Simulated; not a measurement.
Run this with the program through its Python package and show what comes out.

Script `c2h7clsn.py`:
```python
"""X-H bond energies of C2H7ClSn without relaxation."""

import dft as az


def energy(molecule, charge=0, unpaired=0):
    calc = (
        molecule.calculation()
        .basis(gaussian="def2-SVP")  # the orbital basis, by name
        .functional("pbe0")
    )
    if charge:
        calc = calc.charge(charge)
    if unpaired:
        calc = calc.spin("collinear", total=unpaired)
    return calc.run(threads=1, backend="cpu").report["free_energy_ev"]

def without(molecule, index):
    rest = az.Crystal.molecule()
    for i, site in enumerate(molecule.cartesian_sites):
        if i != index:
            rest = rest.atom(site.symbol, site.position_ang)
    return rest

geometry_ang = [
    ("C", (-0.9059, 1.4465, -0.2007)),
    ("Sn", (0.0432, -0.3039, -0.8269)),
    ("C", (0.9776, -1.1793, 0.8598)),
    ("Cl", (-0.132, -1.5382, 2.1131)),
    ("H", (-1.7101, 1.2371, 0.5414)),
    ("H", (-1.4539, 1.9701, -1.0895)),
    ("H", (-0.1869, 2.2031, 0.2142)),
    ("H", (1.2834, 0.1017, -2.0492)),
    ("H", (-1.1189, -1.4105, -1.4368)),
    ("H", (1.7578, -0.4677, 1.3079)),
    ("H", (1.511, -2.1159, 0.5873)),
]
system = az.Crystal.molecule()
for symbol, xyz in geometry_ang:
    system = system.atom(symbol, xyz)

whole = energy(system, 0)
hydrogen = energy(az.Crystal.molecule().atom("H", (0, 0, 0)), 0, 1)
print(f"E(molecule) = {whole:.5f} eV, E(H) = {hydrogen:.5f} eV")
for index in [6, 8, 10]:
    radical = energy(without(system, index), 0, 1)
    print(f"H{index}: homolysis {23.060548 * (radical + hydrogen - whole):.1f} kcal/mol")
    anion = energy(without(system, index), -1)
    print(f"H{index}: loss of a proton {23.060548 * (anion - whole):.1f} kcal/mol")
```

Output of `python c2h7clsn.py`:
```text
E(molecule) = -20529.04906 eV, E(H) = -13.61361 eV
H6: homolysis 113.2 kcal/mol
H6: loss of a proton 412.2 kcal/mol
H8: homolysis 76.6 kcal/mol
H8: loss of a proton 371.1 kcal/mol
H10: homolysis 102.7 kcal/mol
H10: loss of a proton 406.8 kcal/mol
```

These settings explore the input space; basis and method may be short of convergence. The geometry is a force-field or estimated start, not a minimum of this method, and the basis set is short of its limit. All parts are taken at fixed geometry, without zero-point energy. def2 sets replace the cores of elements past krypton by effective core potentials. The spin-orbit lowering of heavy atoms is left out. Anions want diffuse functions, which this basis lacks. Run time: 46 s on 1 thread of Arm Neoverse V2, with other jobs on the host, peak memory 0.37 GiB.
